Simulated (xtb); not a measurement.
# CHNSe (SMILES N=C=[Se]) at GFN2-xTB

What is the vertical ionisation energy of CHNSe at GFN2-xTB? 

The results are computed with xtb 6.7.1 later snapshot.

7 further runs of the same task are left out: 7 set aside as unsound or not needed.

## 1. The structure to begin with

CHNSe: 4 atoms, total charge 0, spin state singlet. As SMILES, `N=C=[Se]`. Geometry: a GFN2-xTB relaxation, a rough one for these elements and not checked as a minimum.

Bond lengths: N1–C2 1.195 Å, C2–Se3 1.682 Å, N1–H4 0.997 Å. Angles: N1–C2–Se3 170.0°, C2–N1–H4 139.5°.

## 2. Energy and gradient at GFN2-xTB

Contents of struc.tmol:

```
$coord
     -0.831819645538      0.846824070967     -1.016861627661  n
      0.555995220387     -0.358103100617      0.296044494684  c
      2.882002415406     -1.966127751844      1.745899069281  se
     -2.606196887516      1.477425678755     -1.025081936303  h
$end
```

Launch:

```
xtb struc.tmol --grad --gfn 2 | tee run.log
```

Output:

```text
* xtb version 6.7.1
[...]
          :  # basis functions                  19          :
[...]
          :  # electrons                        16          :
[...]
          :  Hamiltonian                  GFN2-xTB          :
[...]
          :  net charge                          0          :
          :  unpaired electrons                  0          :
[...]
   *** convergence criteria satisfied after 11 iterations ***
[...]
         ::                     SUMMARY                     ::
         :::::::::::::::::::::::::::::::::::::::::::::::::::::
         :: total energy              -8.716394913817 Eh    ::
         :: gradient norm              0.000498251390 Eh/a0 ::
         :: HOMO-LUMO gap              3.450430782184 eV    ::
         ::.................................................::
         :: SCC energy                -8.841885713226 Eh    ::
         :: -> isotropic ES            0.008683093247 Eh    ::
         :: -> anisotropic ES          0.000011177849 Eh    ::
         :: -> anisotropic XC          0.008504677098 Eh    ::
         :: -> dispersion             -0.001698734519 Eh    ::
         :: repulsion energy           0.125490799408 Eh    ::
         :: add. restraining           0.000000000000 Eh    ::
         :: total charge              -0.000000000000 e     ::
         :::::::::::::::::::::::::::::::::::::::::::::::::::::
[...]
         8        2.0000           -0.3929176             -10.6918 (HOMO)
         9                         -0.2661166              -7.2414 (LUMO)
[...]
     #   Z          covCN         q      C6AA      α(0)
     1   7          1.792    -0.207    26.309     7.598
     2   6          1.891     0.155    27.358     8.448
     3  34          1.002    -0.166   232.216    26.705
     4   1          0.861     0.217     1.022     1.583
[...]
     #   Z sym  total        # sym  WBO       # sym  WBO       # sym  WBO
 ---------------------------------------------------------------------------
     1   7      3.444 --     2      2.121     4      0.906     3      0.416
     2   6      3.945 --     1      2.121     3      1.813
     3  34      2.266 --     2      1.813     1      0.416
     4   1      0.953 --     1      0.906
 ---------------------------------------------------------------------------
[...]
molecular dipole:
                 x           y           z       tot (Debye)
 q only:       -0.786       0.416      -0.256
   full:       -0.934       0.417      -0.161       2.632
molecular quadrupole (traceless):
[...]
          | TOTAL ENERGY               -8.716394913817 Eh   |
          | GRADIENT NORM               0.000498251390 Eh/α |
          | HOMO-LUMO GAP               3.450430782184 eV   |
           -------------------------------------------------
[...]
```

Standard error:

```text
normal termination of xtb
```

Run time: 0.022 s. Hardware: 1 thread of Arm Neoverse V1, shared host.

## 3. The doublet cation at the same level

Contents of input.inp:

```
$chrg 1
$spin 1
$end
```

Contents of in.coord:

```
$coord angs
    -0.4401800     0.4481200    -0.5381000  N
     0.2942200    -0.1895000     0.1566600  C
     1.5250900    -1.0404300     0.9238900  Se
    -1.3791400     0.7818200    -0.5424500  H
$end
```

Launch:

```
xtb --grad --input input.inp -- in.coord > in.out
```

Output:

```text
* xtb version 6.7.1
[...]
          :  # basis functions                  19          :
[...]
          :  # electrons                        15          :
[...]
          :  Hamiltonian                  GFN2-xTB          :
[...]
          :  net charge                          1          :
          :  unpaired electrons                  1          :
[...]
   *** convergence criteria satisfied after 12 iterations ***
[...]
         ::                     SUMMARY                     ::
         :::::::::::::::::::::::::::::::::::::::::::::::::::::
         :: total energy              -8.204018202287 Eh    ::
         :: gradient norm              0.068715839921 Eh/a0 ::
         :: HOMO-LUMO gap              3.752991328300 eV    ::
         ::.................................................::
         :: SCC energy                -8.329509001698 Eh    ::
         :: -> isotropic ES            0.117177299797 Eh    ::
         :: -> anisotropic ES         -0.011158967384 Eh    ::
         :: -> anisotropic XC          0.012843071561 Eh    ::
         :: -> dispersion             -0.001535225709 Eh    ::
         :: repulsion energy           0.125490799412 Eh    ::
         :: add. restraining           0.000000000000 Eh    ::
         :: total charge               1.000000000000 e     ::
         :::::::::::::::::::::::::::::::::::::::::::::::::::::
[...]
         8        1.3003           -0.6381877             -17.3660 (HOMO)
         9                         -0.5002678             -13.6130 (LUMO)
[...]
     #   Z          covCN         q      C6AA      α(0)
     1   7          1.792    -0.027    22.467     7.021
     2   6          1.891     0.108    28.443     8.614
     3  34          1.002     0.609   208.195    25.286
     4   1          0.861     0.310     0.683     1.295
[...]
     #   Z sym  total        # sym  WBO       # sym  WBO       # sym  WBO
 ---------------------------------------------------------------------------
     1   7      3.403 --     2      2.303     4      0.861     3      0.240
     2   6      3.918 --     1      2.303     3      1.604
     3  34      1.873 --     2      1.604     1      0.240
     4   1      0.900 --     1      0.861
 ---------------------------------------------------------------------------
[...]
molecular dipole:
                 x           y           z       tot (Debye)
 q only:        1.029      -0.801       0.805
   full:        0.860      -0.769       0.856       3.652
molecular quadrupole (traceless):
[...]
          | TOTAL ENERGY               -8.204018202287 Eh   |
          | GRADIENT NORM               0.068715839921 Eh/α |
          | HOMO-LUMO GAP               3.752991328300 eV   |
           -------------------------------------------------
[...]
```

Standard error:

```text
normal termination of xtb
```

Wall time 0.022 s (1 thread of Arm Neoverse V1, shared host).

## 4. Summary of results

At GFN2-xTB:

| quantity | value |
| --- | --- |
| singlet CHNSe: total energy | -8.71639 Eh |
| singlet CHNSe: dipole moment | 2.63 D |
| singlet CHNSe: HOMO energy | -10.69 eV |
| singlet CHNSe: LUMO energy | -7.24 eV |
| singlet CHNSe: HOMO–LUMO gap | 3.45 eV |
| singlet CHNSe: dispersion energy | -4.46 kJ/mol |
| singlet CHNSe: largest force on an atom | 0.018 eV/Å |
| singlet CHNSe: mean polarisability (D4 model) | 44.3 bohr³ |
| doublet cation: total energy | -8.20402 Eh |
| doublet cation: HOMO energy (partly filled) | -17.37 eV |
| doublet cation: LUMO energy | -13.61 eV |
| doublet cation: dispersion energy | -4.03 kJ/mol |
| doublet cation: largest force on an atom | 2.561 eV/Å |
| doublet cation: mean polarisability (D4 model) | 42.2 bohr³ |
| vertical ionisation energy (to the doublet cation) | 13.942 eV |

What this shows: The vertical ionisation energy comes to 13.94 eV (1345 kJ/mol). xTB total energies overstate such differences by several eV unless an empirical shift is taken off; none is applied here. Mulliken charges (doublet cation) run from -0.03 on N1 to +0.61 on Se3.
